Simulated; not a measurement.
Debugging vertical spin-state energies of CH4BBrS, SMILES SCBBr (unnamed code's Python interface).

Script `ch4bbrs.py`:
```python
'''Gap between spin states of CH4BBrS at one geometry.'''

import dft as az

GEOMETRY = '''
S     0.91560    1.42930   -0.61900
C    -0.31460    0.51100    0.36510
B    -0.10870   -1.04080    0.13290
Br    1.71170   -1.89160    0.71920
H     0.28230    1.07590   -1.86780
H    -1.34700    0.79550    0.06810
H    -0.14100    0.75940    1.44280
H    -0.90620   -1.69570   -0.29720
'''


def main() -> None:
    system = az.Crystal.molecule()
    for line in GEOMETRY.strip().splitlines():
        symbol, *xyz = line.split()
        system = system.atom(symbol, [float(v) for v in xyz])

    setup = (
        system.calculation()
        .basis(gaussian='cc-pVDZ')
        .correlation('mp2')
        .stress()
    )
    found = {}
    for unpaired in [0, 2]:
        report = setup.spin('collinear', total=unpaired).run().report
        s = unpaired / 2
        found[unpaired] = report['free_energy_ev']
        print(f'2S+1 = {unpaired + 1}: E = {found[unpaired]:.5f} eV, <S^2> = {abs(report["mean_field"]["state"]["spin_squared"]):.3f} (pure state {s * (s + 1):.2f})')
    lowest = min(found, key=found.get)
    for unpaired, e in found.items():
        print(f'multiplicity {unpaired + 1}: {(e - found[lowest]):.3f} eV above the lowest')


if __name__ == '__main__':
    main()
```

```console
$ python ch4bbrs.py
Traceback (most recent call last):
  File "ch4bbrs.py", line 41, in <module>
    main()
    ~~~~^^
  File "ch4bbrs.py", line 31, in main
    report = setup.spin('collinear', total=unpaired).run().report
             ~~~~~~~~~~~~~~~~~~~~~~~~~~~~~~~~~~~~~~~~~~~^^
  ...
dft.RefusalError: invalid value for `basis.gaussian`: such a run doesn't read output.stress; remove what it names
$ echo $?
1
```
(Library frames cut from the traceback.)

What is wrong, and how is it mended?

The fault: a molecule has no stress. The change:

```diff
--- before
+++ after
@@ -26,3 +26,2 @@
         .correlation('mp2')
-        .stress()
     )
```

After the fix:

```console
$ python ch4bbrs.py
2S+1 = 1: E = -82594.69053 eV, <S^2> = 0.000 (pure state 0.00)
2S+1 = 3: E = -82590.58935 eV, <S^2> = 2.029 (pure state 2.00)
multiplicity 1: 0.000 eV above the lowest
multiplicity 3: 4.101 eV above the lowest
```

Total energies depend on the basis set; only differences at equal settings carry meaning. The geometry is a force-field or estimated start, not a minimum of this method, and the basis set is short of its limit. All parts are taken at fixed geometry, without zero-point energy. S² is that of the Hartree-Fock reference. Timing: 19 s on 1 thread of Arm Neoverse V1, on a shared host, peak memory 0.36 GiB.
